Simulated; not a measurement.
**HF/def2-TZVPPD run of BF (SMILES [B]F)**

Aim: the electronic atomisation energy of BF at HF/def2-TZVPPD, from 3 runs. 

The calculation is run with an electronic-structure code.

39 further runs of the same task are left out: 1 that didn't finish, 38 set aside as unsound or not needed.

## Step 1: The structure to begin with

BF: 2 atoms, total charge 0, spin state singlet. SMILES: `[B]F`. The coordinates come from a PBE0-D4/def2-TZVP relaxation.

Bond lengths: B1–F2 1.263 Å.

## Step 2: The energy at HF/def2-TZVPPD

in.yaml reads:

```yaml
crystal:
  periodic: [false, false, false]
  atoms:
    - {symbol: B, position_ang: [0.000000, -0.000000, -0.009350]}
    - {symbol: F, position_ang: [-0.000000, 0.000000, 1.253740]}
basis:
  gaussian:
    orbitals: def2-TZVPPD.json
hamiltonian:
  xc: hf
accuracy: high
output:
  orbitals: {seedname: orbitals}
```

The basis set def2-TZVPPD is read from a file made from the Basis Set Exchange's data (not shown).

Command:

```
$ dft run in.yaml --threads 1 --pin off --max-ram 3480MiB --events-out events.jsonl --progress --plain --runs-dir runs
```

Log:

```text
Warning: RAYON_NUM_THREADS=1 ignored (pool sized by the plan → 1); use --threads N
Functional definition: HF
  name "HF"
  exchange = exact_x
  correlation = 0
1035 factors; integrals over basis functions are off by at most 3.7e-9 eV
mean field evaluation 1: about -3377.6540 eV, gradient 2.3e1 eV
mean field evaluation 2: about -3377.6551 eV, gradient 2.3e1 eV
mean field evaluation 4: about -3378.6197 eV, gradient 1.5e0 eV
mean field evaluation 8: about -3378.6317 eV, gradient 2.3e-5 eV
mean field -3378.63170719 eV, -124.1624251205 hartree, gradient 7.3e-9 eV, S^2 0.000000; 0 other end points of the search recorded, 0 dependent functions left out
reference -3378.63170719 eV, -124.1624251205 hartree; 7, 7 occupied and 70, 70 virtual orbitals, 1035 factors
Total energy: -3378.63170719 eV, -124.1624251205 hartree
```

Run time: 0.68 s. Hardware: 1 thread of Arm Neoverse V1, shared host; peak memory 0.11 GiB.

## Step 3: The B atom

job.yaml reads:

```yaml
crystal:
  periodic: [false, false, false]
  atoms:
    - symbol: B
      position_ang: [0.000000, 0.000000, 0.000000]
basis:
  gaussian:
    orbitals: def2-TZVPPD.json
magnetization:
  spin_polarized: true
  initial_magnetization: 1
hamiltonian:
  xc: hf
accuracy: high
```

The basis set def2-TZVPPD is read from a file made from the Basis Set Exchange's data (not shown).

Command:

```
$ dft run job.yaml --threads 1 --pin off --max-ram 3480MiB --events-out events.jsonl --progress --plain --runs-dir runs
```

Log:

```text
Warning: RAYON_NUM_THREADS=1 ignored (pool sized by the plan → 1); use --threads N
[... 4 set-up lines as earlier in the session ...]
368 factors; integrals over basis functions are off by at most 2.4e-9 eV
mean field evaluation 1: about -667.1463 eV, gradient 4.5e0 eV
mean field evaluation 2: about -667.1464 eV, gradient 4.5e0 eV
mean field evaluation 4: about -667.5563 eV, gradient 4.0e-1 eV
mean field evaluation 8: about -667.5601 eV, gradient 8.5e-4 eV
mean field evaluation 16: about -667.2313 eV, gradient 1.9e0 eV
mean field evaluation 32: about -667.5595 eV, gradient 3.2e-1 eV
mean field evaluation 64: about -667.5601 eV, gradient 3.7e-7 eV
mean field -667.56014444 eV, -24.5323828196 hartree, gradient 9.1e-9 eV, S^2 0.761244; 1 other end points of the search recorded, 0 dependent functions left out
reference -667.56014444 eV, -24.5323828196 hartree; 3, 2 occupied and 34, 35 virtual orbitals, 368 factors
Total energy: -667.56014444 eV, -24.5323828196 hartree
```

Wall time 0.16 s (1 thread of Arm Neoverse V1, shared host).

## Step 4: The F atom, same level

Edit job.yaml of step 3 so:

```diff
@@ -3,4 +3,3 @@
   atoms:
-    - symbol: B
-      position_ang: [0.000000, 0.000000, 0.000000]
+    - {symbol: F, position_ang: [0.000000, 0.000000, 0.000000]}
 basis:
```

The basis set def2-TZVPPD is read from a file made from the Basis Set Exchange's data (not shown).

Run the same way, it converges to -99.41212 Eh (log not shown).

## Step 5: Results

At HF/def2-TZVPPD:

| quantity | value |
| --- | --- |
| molecule: total energy | -124.16243 Eh |
| molecule: HOMO energy | -11.02 eV |
| molecule: LUMO energy | 1.57 eV |
| molecule: HOMO–LUMO gap | 12.60 eV |
| B atom: total energy | -24.53238 Eh |
| B atom: ⟨S²⟩ | 0.761 |
| F atom: total energy | -99.41212 Eh |
| F atom: ⟨S²⟩ | 0.754 |
| electronic atomisation energy | 5.930 eV |

In words: Taking the molecule apart into free atoms costs 5.93 eV (572 kJ/mol), before zero-point energy and without spin-orbit coupling. Hartree–Fock lacks the correlation of the bonding pairs, which as a rule makes this value much too low; in minimal bases other errors can mask that.
